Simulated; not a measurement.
# Ge: what a guessed cell relaxes into, part 2 of 4

The task: take a trial cell of Ge to zero force and stress.

DFT PBE, scalar-relativistic, plane waves, PAW. Earlier steps stand in the parts before.

## 3. Rough relaxation on the coarse mesh

Input file input.yaml:

```yaml
crystal:
  lattice:
    - [8.62303015, 0.0, 0.0]
    - [0.0, 8.62303015, 0.0]
    - [0.0, 0.0, 4.06862371]
  atoms:
    - { symbol: Ge, position: [0.5, 0.93502305, 0.0] }
    - { symbol: Ge, position: [0.5, 0.06497695, 0.5] }
    - { symbol: Ge, position: [0.06497695, 0.5, 0.75] }
    - { symbol: Ge, position: [0.93502305, 0.5, 0.25] }
    - { symbol: Ge, position: [0.5, 0.66782001, 0.0] }
    - { symbol: Ge, position: [0.5, 0.33217999, 0.5] }
    - { symbol: Ge, position: [0.33217999, 0.5, 0.75] }
    - { symbol: Ge, position: [0.66782001, 0.5, 0.25] }
basis:
  ecutwfc: 420
kpoints:
  mp_grid: { grid: [2, 2, 4] }
hamiltonian:
  xc: pbe
scf:
  occupations: { method: gaussian, width: 0.1 }
  lower_state_search: "off"
output:
  forces: true
  stress: true
  eigenvalues: true
relax:
  adjacent_minimum: "off"
  f_tol: 0.04
  max_steps: 70
  cell: { stress_tol: 0.4 }
```

Command:

```sh
> dft run input.yaml --threads 1 --pin off --max-ram 2560MiB --backend cpu --events-out ev --progress --plain --runs-dir out
```

What it wrote:

```text
Warning: RAYON_NUM_THREADS=1 ignored (pool sized by the plan → 1); use --threads N
Engine: dft, aarch64-unknown-linux-gnu
Pseudopotentials: kind: paw
Pseudopotential: Ge, paw, valence charge 14, recommended cutoff 420 eV (normal), Ge.paw
Functional definition: PBE
  parameter kappa = 0.804
  parameter beta = 0.06672455060314922
  exchange = pbe_x(kappa = kappa, mu = beta*pi^2/3)
  correlation = pbe_c(beta = beta)
Crystal: 8 atoms, lattice volume = 302.529 Å³
Basis set: ecut = 420 eV, 5877 PW (Γ), exchange–correlation on 120×120×60 points (8 copies of the dense FFT grid, shifted against one another)
Bands: 68, of which v1, the nominal top of the filled ones, is band 56 counted from 1 (55 counted from 0)
Symmetry: 8 space group operations
Space group: P4322 (ITA 95), of the structure as read, at distance tolerance 6.7e-5 Å
k-points: 9 of 16
Non-local potential: Ge, projectors of the file, l = 0: 2, l = 1: 2, l = 2: 3, l = 3: 1
PAW form: soft (Blöchl's): semilocal exchange-correlation on the pseudo side does not see the compensation charge
PAW one-centre angular grid: Ge, 590 points (default); XC on 64 Gauss nodes
Initial density: superposition of atomic densities (neutral atoms: chi_scale 0, normalization atom), corrected by the library's trained network
Initial wavefunctions: pseudopotential atomic-orbital guess
Functional: x = pbe(κ = 0.804, μ = 0.2195149727645171), c = pbe(β = 0.06672455060314922)
SCF iter   1: F=—  HF=-34353.624342 eV  |F-HF|=—  |Δ(HF+E_count)|=         —  Δρ=2.78e-3  dr2=1.01e-1  ethr=1.77e-3  ⟨swp⟩=6.1  Hψ=2229  notcnv=0  defer=6
preconditioner: auto → LDOS  [metal: Δε(μ)=0.075 eV  Ē_g=22.242 eV  σ=0.100 eV  W_gap=0.38  n_scr=78 (ndim 8)  ℏωp=22.6 eV  f_vac=0.358  D(μ)=4.03/eV (n_scr^D=14)  β→1.0]
SCF iter   2: F=—  HF=-34353.620723 eV  |F-HF|=—  |Δ(HF+E_count)|=   3.62e-3  Δρ=1.99e-3  dr2=3.30e-2  ethr=9.04e-5  ⟨swp⟩=3.0  Hψ=1277  notcnv=0  defer=45
SCF iter   3: F=—  HF=-34353.612668 eV  |F-HF|=—  |Δ(HF+E_count)|=   8.06e-3  Δρ=5.04e-4  dr2=2.93e-3  ethr=2.95e-5  ⟨swp⟩=2.0  Hψ=1122  notcnv=0  defer=45
SCF iter   4: F=—  HF=-34353.612186 eV  |F-HF|=—  |Δ(HF+E_count)|=   4.81e-4  Δρ=1.15e-4  dr2=1.32e-4  ethr=2.62e-6  ⟨swp⟩=2.1  Hψ=736  notcnv=0  defer=45
SCF iter   5: F=—  HF=-34353.612202 eV  |F-HF|=—  |Δ(HF+E_count)|=   1.56e-5  Δρ=4.88e-5  dr2=6.04e-6  ethr=1.18e-7  ⟨swp⟩=3.0  Hψ=1105  notcnv=0  defer=45
SCF iter   6: F=—  HF=-34353.612433 eV  |F-HF|=—  |Δ(HF+E_count)|=   2.31e-4  Δρ=9.16e-6  dr2=3.88e-7  ethr=5.39e-9  ⟨swp⟩=2.0  Hψ=1091  notcnv=0  defer=42
SCF iter   7: F=-34353.612433 eV  HF=-34353.612433 eV  |F-HF|=1.27e-8  |Δ(HF+E_count)|=   4.01e-7  Δρ=2.15e-6  dr2=1.87e-8  ethr=8.93e-11  ⟨swp⟩=11.7  Hψ=2511  notcnv=0
SCF 1 converged in 7 iterations: F = -34353.612433 eV  dr2 = 1.87e-8
relax step   1: F+E_penalty+E_count = -34353.61243300 eV  Δ(F+E_penalty+E_count) = +0.000e0 eV  max|allowed force component| = 4.409e-1 eV/Å  Δτ_max = 0.0000 Å  P = +5.081 GPa  Ω = 302.529 Å³  (7 SCF iters, dr2 threshold 1.00e-7 eV, accepted)
Crystal: 8 atoms, lattice volume = 329.806 Å³
Basis set: ecut = 420 eV, 6445 PW (Γ), exchange–correlation on 120×120×60 points (8 copies of the dense FFT grid, shifted against one another)
Initial density: handed on by an earlier stage of this run
Initial wavefunctions: those handed on with the density
iter 1 solved again at ethr=6.77e-5 eV; its pass at ethr=3.10e-3 eV (dr2=7.59e-2 eV) is discarded
SCF iter   1: F=—  HF=-34354.257204 eV  |F-HF|=—  |Δ(HF+E_count)|=         —  Δρ=3.54e-3  dr2=7.65e-2  ethr=6.77e-5  ⟨swp⟩=1.8  Hψ=2691  notcnv=0
preconditioner: auto → LDOS  [insulator: Δε(μ)=0.128 eV  Ē_g=21.883 eV  σ=0.100 eV  W_gap=0.60  n_scr=78 (ndim 8)  ℏωp=21.6 eV  f_vac=0.379  D(μ)=4.33/eV (n_scr^D=14)  ε∞_Penn≈2.0  β→1.0]
SCF iter   2: F=—  HF=-34354.245753 eV  |F-HF|=—  |Δ(HF+E_count)|=   1.15e-2  Δρ=8.56e-4  dr2=2.05e-3  ethr=6.77e-5  ⟨swp⟩=2.0  Hψ=822  notcnv=0
SCF iter   3: F=—  HF=-34354.246504 eV  |F-HF|=—  |Δ(HF+E_count)|=   7.51e-4  Δρ=2.68e-4  dr2=4.28e-4  ethr=1.83e-6  ⟨swp⟩=2.0  Hψ=1160  notcnv=0
SCF iter   4: F=—  HF=-34354.246565 eV  |F-HF|=—  |Δ(HF+E_count)|=   6.10e-5  Δρ=1.17e-4  dr2=6.43e-5  ethr=3.82e-7  ⟨swp⟩=2.0  Hψ=1117  notcnv=0
SCF iter   5: F=—  HF=-34354.246537 eV  |F-HF|=—  |Δ(HF+E_count)|=   2.83e-5  Δρ=4.14e-5  dr2=9.29e-6  ethr=5.74e-8  ⟨swp⟩=2.0  Hψ=1116  notcnv=0
SCF iter   6: F=-34354.246533 eV  HF=-34354.246535 eV  |F-HF|=1.13e-6  |Δ(HF+E_count)|=   2.03e-6  Δρ=1.36e-5  dr2=6.86e-7  ethr=7.14e-10  ⟨swp⟩=4.7  Hψ=2727  notcnv=0
SCF 2 converged in 6 iterations: F = -34354.246533 eV  dr2 = 6.86e-7
relax step   2: F+E_penalty+E_count = -34354.24653342 eV  Δ(F+E_penalty+E_count) = -6.341e-1 eV  max|allowed force component| = 1.604e-1 eV/Å  Δτ_max = 0.0096 Å  P = +2.037 GPa  Ω = 329.806 Å³  energy of the carried Pulay correction = -2.903e-3 eV  (6 SCF iters, dr2 threshold 8.00e-7 eV, accepted)
Crystal: 8 atoms, lattice volume = 365.135 Å³
Basis set: ecut = 420 eV, 7147 PW (Γ), exchange–correlation on 120×120×60 points (8 copies of the dense FFT grid, shifted against one another)
iter 1 solved again at ethr=8.17e-5 eV; its pass at ethr=3.10e-3 eV (dr2=9.15e-2 eV) is discarded
SCF iter   1: F=—  HF=-34354.412167 eV  |F-HF|=—  |Δ(HF+E_count)|=         —  Δρ=3.60e-3  dr2=9.22e-2  ethr=8.17e-5  ⟨swp⟩=1.7  Hψ=2706  notcnv=0
preconditioner: auto → LDOS  [metal: Δε(μ)=0.117 eV  Ē_g=21.570 eV  σ=0.100 eV  W_gap=0.45  n_scr=78 (ndim 8)  ℏωp=20.6 eV  f_vac=0.394  D(μ)=3.82/eV (n_scr^D=12)  β→1.0]
SCF iter   2: F=—  HF=-34354.399047 eV  |F-HF|=—  |Δ(HF+E_count)|=   1.31e-2  Δρ=9.90e-4  dr2=6.31e-3  ethr=8.17e-5  ⟨swp⟩=2.1  Hψ=862  notcnv=0
SCF iter   3: F=—  HF=-34354.399213 eV  |F-HF|=—  |Δ(HF+E_count)|=   1.66e-4  Δρ=3.81e-4  dr2=2.12e-3  ethr=5.63e-6  ⟨swp⟩=3.0  Hψ=1165  notcnv=0
SCF iter   4: F=—  HF=-34354.398954 eV  |F-HF|=—  |Δ(HF+E_count)|=   2.59e-4  Δρ=1.37e-4  dr2=1.64e-4  ethr=1.89e-6  ⟨swp⟩=3.0  Hψ=1066  notcnv=0
SCF iter   5: F=—  HF=-34354.398959 eV  |F-HF|=—  |Δ(HF+E_count)|=   4.97e-6  Δρ=5.04e-5  dr2=1.49e-5  ethr=1.47e-7  ⟨swp⟩=2.0  Hψ=1044  notcnv=0
SCF iter   6: F=—  HF=-34354.398954 eV  |F-HF|=—  |Δ(HF+E_count)|=   4.67e-6  Δρ=1.16e-5  dr2=9.08e-7  ethr=1.33e-8  ⟨swp⟩=2.0  Hψ=1096  notcnv=0
SCF iter   7: F=-34354.398954 eV  HF=-34354.398954 eV  |F-HF|=1.54e-8  |Δ(HF+E_count)|=   3.21e-8  Δρ=2.78e-6  dr2=4.75e-8  ethr=7.14e-10  ⟨swp⟩=6.4  Hψ=2325  notcnv=0
SCF 3 converged in 7 iterations: F = -34354.398954 eV  dr2 = 4.75e-8
relax step   3: F+E_penalty+E_count = -34354.39895440 eV  Δ(F+E_penalty+E_count) = -1.524e-1 eV  max|allowed force component| = 2.129e-2 eV/Å  Δτ_max = 0.0269 Å  P = -0.557 GPa  Ω = 365.135 Å³  energy of the carried Pulay correction = -6.313e-3 eV  (7 SCF iters, dr2 threshold 8.00e-7 eV, accepted)
Crystal: 8 atoms, lattice volume = 356.566 Å³
Basis set: ecut = 420 eV, 6947 PW (Γ), exchange–correlation on 120×120×60 points (8 copies of the dense FFT grid, shifted against one another)
iter 1 solved again at ethr=3.18e-6 eV; its pass at ethr=3.10e-3 eV (dr2=3.56e-3 eV) is discarded
SCF iter   1: F=—  HF=-34354.418376 eV  |F-HF|=—  |Δ(HF+E_count)|=         —  Δρ=8.17e-4  dr2=3.67e-3  ethr=3.18e-6  ⟨swp⟩=1.8  Hψ=2915  notcnv=0
preconditioner: auto → LDOS  [metal: Δε(μ)=0.024 eV  Ē_g=21.694 eV  σ=0.100 eV  W_gap=0.14  n_scr=78 (ndim 8)  ℏωp=20.8 eV  f_vac=0.381  D(μ)=3.83/eV (n_scr^D=12)  β→1.0]
SCF iter   2: F=—  HF=-34354.417586 eV  |F-HF|=—  |Δ(HF+E_count)|=   7.89e-4  Δρ=2.72e-4  dr2=4.29e-4  ethr=3.18e-6  ⟨swp⟩=2.0  Hψ=767  notcnv=0
SCF iter   3: F=—  HF=-34354.417613 eV  |F-HF|=—  |Δ(HF+E_count)|=   2.65e-5  Δρ=1.17e-4  dr2=1.05e-4  ethr=3.83e-7  ⟨swp⟩=2.0  Hψ=1127  notcnv=0
SCF iter   4: F=—  HF=-34354.417582 eV  |F-HF|=—  |Δ(HF+E_count)|=   3.11e-5  Δρ=3.19e-5  dr2=8.68e-6  ethr=9.40e-8  ⟨swp⟩=2.3  Hψ=1084  notcnv=0
SCF iter   5: F=—  HF=-34354.417581 eV  |F-HF|=—  |Δ(HF+E_count)|=   1.31e-6  Δρ=1.41e-5  dr2=1.03e-6  ethr=7.75e-9  ⟨swp⟩=2.0  Hψ=1098  notcnv=0
SCF iter   6: F=-34354.417580 eV  HF=-34354.417580 eV  |F-HF|=1.16e-8  |Δ(HF+E_count)|=   5.90e-7  Δρ=2.68e-6  dr2=5.41e-8  ethr=7.14e-10  ⟨swp⟩=6.2  Hψ=2355  notcnv=0
SCF 4 converged in 6 iterations: F = -34354.417580 eV  dr2 = 5.41e-8
relax step   4: F+E_penalty+E_count = -34354.41758000 eV  Δ(F+E_penalty+E_count) = -1.863e-2 eV  max|allowed force component| = 2.237e-2 eV/Å  Δτ_max = 0.0082 Å  P = +0.035 GPa  Ω = 356.566 Å³  energy of the carried Pulay correction = -5.519e-3 eV  (6 SCF iters, dr2 threshold 8.00e-7 eV, accepted)
Basis set: ecut = 420 eV, 6947 PW (Γ), exchange–correlation on 128×128×60 points (8 copies of the dense FFT grid, shifted against one another)
Initial wavefunctions: pseudopotential atomic-orbital guess (no wavefunctions were taken with the density)
iter 1 solved again at ethr=1.96e-6 eV; its pass at ethr=3.10e-3 eV (dr2=2.19e-3 eV) is discarded
SCF iter   1: F=—  HF=-34354.126235 eV  |F-HF|=—  |Δ(HF+E_count)|=         —  Δρ=2.49e-3  dr2=2.03e-3  ethr=1.96e-6  ⟨swp⟩=2.1  Hψ=3458  notcnv=0
preconditioner: auto → LDOS  [metal: Δε(μ)=0.018 eV  Ē_g=21.649 eV  σ=0.100 eV  W_gap=0.10  n_scr=78 (ndim 8)  ℏωp=20.8 eV  f_vac=0.383  D(μ)=3.73/eV (n_scr^D=8)  β→1.0]
SCF iter   2: F=—  HF=-34354.429705 eV  |F-HF|=—  |Δ(HF+E_count)|=   3.03e-1  Δρ=2.32e-4  dr2=9.42e-4  ethr=1.81e-6  ⟨swp⟩=3.2  Hψ=1115  notcnv=0  defer=2
SCF iter   3: F=—  HF=-34354.425503 eV  |F-HF|=—  |Δ(HF+E_count)|=   4.20e-3  Δρ=2.00e-4  dr2=2.34e-4  ethr=8.41e-7  ⟨swp⟩=3.0  Hψ=1197  notcnv=0  defer=2
SCF iter   4: F=—  HF=-34354.429604 eV  |F-HF|=—  |Δ(HF+E_count)|=   4.10e-3  Δρ=9.55e-5  dr2=6.40e-5  ethr=2.09e-7  ⟨swp⟩=2.2  Hψ=1155  notcnv=0  defer=2
SCF iter   5: F=—  HF=-34354.430100 eV  |F-HF|=—  |Δ(HF+E_count)|=   4.96e-4  Δρ=1.39e-5  dr2=1.05e-6  ethr=5.72e-8  ⟨swp⟩=2.1  Hψ=1129  notcnv=0  defer=2
SCF iter   6: F=—  HF=-34354.430175 eV  |F-HF|=—  |Δ(HF+E_count)|=   7.49e-5  Δρ=4.28e-6  dr2=1.15e-7  ethr=9.39e-10  ⟨swp⟩=2.0  Hψ=1111  notcnv=0  defer=2
SCF iter   7: F=—  HF=-34354.430175 eV  |F-HF|=—  |Δ(HF+E_count)|=   4.83e-8  Δρ=1.02e-6  dr2=7.86e-9  ethr=1.03e-10  ⟨swp⟩=2.0  Hψ=1108  notcnv=0  defer=2
SCF iter   8: F=-34354.430175 eV  HF=-34354.430175 eV  |F-HF|=3.42e-10  |Δ(HF+E_count)|=   1.72e-8  Δρ=2.52e-7  dr2=6.27e-10  ethr=4.57e-12  ⟨swp⟩=6.7  Hψ=2156  notcnv=0
SCF 5 converged in 8 iterations: F = -34354.430175 eV  dr2 = 6.27e-10
relax step   5: F+E_penalty+E_count = -34354.43017517 eV  Δ(F+E_penalty+E_count) = -1.260e-2 eV  max|allowed force component| = 2.217e-2 eV/Å  Δτ_max = 0.0000 Å  P = +0.110 GPa  Ω = 356.566 Å³  stress off target by 1.23e-1 GPa  SCF on the basis re-selected at this cell (its energy is not comparable with the rows above)  (8 SCF iters)
basis re-selected at this cell: Δ(F+E_penalty+E_count) = -1.260e-2 eV, ΔP = +0.074 GPa vs the last step (what re-selecting the basis moved, of the pressure what is left beyond the Pulay correction that the steps carried, after the strain that the cell walked since its last selection, with what the two solves' SCF thresholds leave and, on support functions, any second-order correction that the steps lacked; it is no measure of the basis error at this ecutwfc). The dense FFT grid was sized anew with the basis: this SCF ran on 64×64×30 points, the steps before it on 60×60×30, so part of this shift can come from that change (see relax.cell in the input reference). This SCF's stress stands 1.23e-1 GPa from its target on what of the cell is left free (relax.cell.stress_tol is 4.00e-1 GPa) and its largest allowed force component is 2.22e-2 eV/Å (relax.f_tol is 4.00e-2 eV/Å): within both
SCF converged after 8 iterations
Free energy (F): -34354.430175 eV
Harris-Foulkes:  -34354.430175 eV  (|F-HF|=3.42e-10)
Internal energy: -34354.411265 eV  (E = F + TS)
E sigma→0 (E₀):  -34354.420720 eV
Entropy (-TS):   -0.018910 eV (-2.364 meV/atom)
Fermi energy:    2.034134 eV
--- Per-component energies (eV) ---
  E_band       = -1899.264400
  E_kinetic    = 878.457601
  E_local      = -30501.398101  (includes V_loc(G=0)·N_el)
  E_nonlocal   = 3334.473596
  E_hartree    = 13685.954489
  E_xc         = -597.048094
  E_vxc        = -505.803212  (∫ρ·V_xc dr)
  E_paw        = -16144.336766  (= ΣΔE_a)
  E_vpaw       = -2476.903317  (= ΣTr[D̂ρ^β])
  E_aug_tail   = 0.002552  (compensation charges beyond the density's cutoff)
  E_ewald      = -5010.516542
  E_smearing   = -0.018910  (= −TS)
  E_closure    = -0.000000  (closes the sum)
  Σ components = -34354.430175   (vs F -34354.430175, Δ=0.00e0)
--- Forces (eV/Å), atoms counted from 1 ---
  atom   1  Ge     0.00000000     0.02217486    -0.00000000
  atom   2  Ge    -0.00000000    -0.02217486     0.00000000
  atom   3  Ge    -0.02217486     0.00000000     0.00000000
  atom   4  Ge     0.02217486    -0.00000000    -0.00000000
  atom   5  Ge     0.00000000    -0.01397010    -0.00000000
  atom   6  Ge    -0.00000000     0.01397010     0.00000000
  atom   7  Ge     0.01397010     0.00000000    -0.00000000
  atom   8  Ge    -0.01397010    -0.00000000     0.00000000
  max |Σ_I F_I| component: 6.94e-18 eV/Å
--- Stress (GPa, compression-positive) ---
        0.122794       0.000000      -0.000000
        0.000000       0.122794       0.000000
       -0.000000       0.000000       0.083136
  P = ⅓ Tr σ = 0.1096 GPa (1.096 kbar)
--- Band table (eV; the first three rows and the last of 9) ---
  k-point 0: bands = ["-22.7637", "-22.7281", "-22.7281", "-22.7028", "-22.6949", "-22.6781", "-22.6781", "-22.6611", "-22.6427", "-22.6399", "-22.6391", "-22.6391", "-22.6205", "-22.6109", "-22.6002", "-22.6002", "-22.5863", "-22.5860", "-22.5764", "-22.5554", "-22.5554", "-22.5378", "-22.5306", "-22.5306", "-22.5117", "-22.5049", "-22.4923", "-22.4661", "-22.4661", "-22.4466", "-22.4466", "-22.4385", "-22.4385", "-22.4304", "-22.4304", "-22.4249", "-22.4224", "-22.4101", "-22.3833", "-22.3666", "-9.3751", "-8.5222", "-7.8220", "-6.8421", "-6.8421", "-3.1201", "-2.6888", "-2.6888", "-0.7121", "-0.5812", "-0.2428", "-0.2428", "0.3524", "0.3524", "1.8317", "1.8317", "2.7927", "2.9421", "2.9421", "3.4047", "4.5747", "4.9289", "4.9289", "5.0786", "5.1656", "5.5557", "6.7308", "7.2997"]
  k-point 1: bands = ["-22.7608", "-22.7440", "-22.7175", "-22.7044", "-22.6916", "-22.6901", "-22.6838", "-22.6713", "-22.6672", "-22.6632", "-22.6504", "-22.6294", "-22.6177", "-22.6145", "-22.6104", "-22.6062", "-22.5831", "-22.5775", "-22.5662", "-22.5641", "-22.5506", "-22.5428", "-22.5369", "-22.5353", "-22.5124", "-22.5024", "-22.4920", "-22.4828", "-22.4624", "-22.4541", "-22.4493", "-22.4461", "-22.4393", "-22.4291", "-22.4249", "-22.3939", "-22.3919", "-22.3880", "-22.3559", "-22.3515", "-9.0246", "-8.0875", "-7.3677", "-7.3211", "-6.4358", "-4.0109", "-3.5772", "-3.4080", "-1.5874", "-0.9285", "-0.5064", "-0.3805", "0.5535", "0.8586", "1.3861", "1.7933", "2.7722", "3.0852", "3.6692", "3.8426", "4.1851", "4.5386", "4.7006", "5.0490", "5.8789", "5.9636", "6.1369", "6.4246"]
  k-point 2: bands = ["-22.7547", "-22.7547", "-22.7142", "-22.7142", "-22.6961", "-22.6961", "-22.6892", "-22.6892", "-22.6775", "-22.6775", "-22.6443", "-22.6443", "-22.6146", "-22.6146", "-22.6104", "-22.6104", "-22.5747", "-22.5747", "-22.5581", "-22.5581", "-22.5469", "-22.5469", "-22.5465", "-22.5465", "-22.5116", "-22.5116", "-22.4812", "-22.4812", "-22.4639", "-22.4639", "-22.4563", "-22.4563", "-22.4344", "-22.4344", "-22.4058", "-22.4058", "-22.3492", "-22.3492", "-22.3427", "-22.3427", "-8.1496", "-8.1496", "-6.9598", "-6.9598", "-6.0281", "-6.0281", "-4.1179", "-4.1179", "-1.6642", "-1.6642", "-0.0986", "-0.0986", "1.0920", "1.0920", "2.0410", "2.0410", "2.3422", "2.3422", "2.5303", "2.5303", "3.7019", "3.7019", "4.1227", "4.1227", "7.0713", "7.0713", "7.5236", "7.5236"]
  k-point 8: bands = ["-22.7502", "-22.7502", "-22.7268", "-22.7268", "-22.6949", "-22.6949", "-22.6869", "-22.6869", "-22.6608", "-22.6608", "-22.6593", "-22.6593", "-22.6156", "-22.6156", "-22.6062", "-22.6062", "-22.5715", "-22.5715", "-22.5607", "-22.5607", "-22.5468", "-22.5468", "-22.5440", "-22.5440", "-22.5156", "-22.5156", "-22.4766", "-22.4766", "-22.4642", "-22.4642", "-22.4629", "-22.4629", "-22.4285", "-22.4285", "-22.4107", "-22.4107", "-22.3466", "-22.3466", "-22.3435", "-22.3435", "-8.1230", "-8.1230", "-6.9960", "-6.9960", "-6.1165", "-6.1165", "-3.9026", "-3.9026", "-1.0661", "-1.0661", "-0.7507", "-0.7507", "0.1189", "0.1189", "1.6226", "1.6226", "2.3184", "2.3184", "3.5499", "3.5499", "4.9130", "4.9130", "5.5359", "5.5359", "6.4527", "6.4527", "6.7633", "6.7633"]
--- Relaxed structure (4 steps of the walk, 4 accepted, 1 SCFs on fresh bases) ---
  F+E_penalty+E_count = -34354.43017517 eV   max|allowed force component| = 2.217e-2 eV/Å   (the final SCF, on the basis selected at the relaxed cell)
  cell:  # Å, volume = 356.5662 Å³
    - [9.114646373625707, 2.473876102123854e-34, 0.0]
    - [0.0, 9.114646373625707, -1.5832807053592665e-32]
    - [0.0, -7.470428962155763e-33, 4.292007932253256]
  atoms:
    - { symbol: Ge, position: [0.5, 0.9383074220878921, 4.437764343812932e-35] }
    - { symbol: Ge, position: [0.5, 0.06169257791210807, 0.5000000000000001] }
    - { symbol: Ge, position: [0.06169257791210807, 0.5, 0.75] }
    - { symbol: Ge, position: [0.9383074220878921, 0.5, 0.25000000000000006] }
    - { symbol: Ge, position: [0.5, 0.6681406290202502, 1.8638610244014718e-34] }
    - { symbol: Ge, position: [0.5, 0.3318593709797496, 0.5000000000000001] }
    - { symbol: Ge, position: [0.3318593709797496, 0.5, 0.75] }
    - { symbol: Ge, position: [0.6681406290202502, 0.5, 0.25000000000000006] }
```

Wall time 78 s (1 thread of Arm Neoverse V1, shared host); peak memory 0.53 GiB.

The steps of the relaxation:

| step | energy from step 1 (eV/cell) | largest force component (eV/Å) | pressure (GPa) | volume (Å³) |
| --- | --- | --- | --- | --- |
| 1 | 0.0000 | 0.4409 | 5.08 | 302.53 |
| 2 | -0.6341 | 0.1604 | 2.04 | 329.81 |
| 3 | -0.7865 | 0.0213 | -0.56 | 365.14 |
| 4 | -0.8051 | 0.0224 | 0.04 | 356.57 |
| 5 | -0.8177 | 0.0222 | 0.11 | 356.57 |

Step 1 is the start. Step 5 repeats the geometry before it on a plane-wave basis chosen anew for that cell, so its energy need not be comparable with the rows above.

|  | before | after | change |
| --- | --- | --- | --- |
| a (Å) | 8.623 | 9.115 | +5.7 % |
| b (Å) | 8.623 | 9.115 | +5.7 % |
| c (Å) | 4.069 | 4.292 | +5.5 % |
| volume (Å³/atom) | 37.82 | 44.57 | +17.9 % |
| shortest distance (Å) | 2.285 | 2.418 | +5.8 % |
| space group (0.01 Å) | P4_322 | P4_322 | same |

Forces and stress were held to the start's 8 operations: a distortion of lower symmetry was not tested.

[end of part 2 of 4]
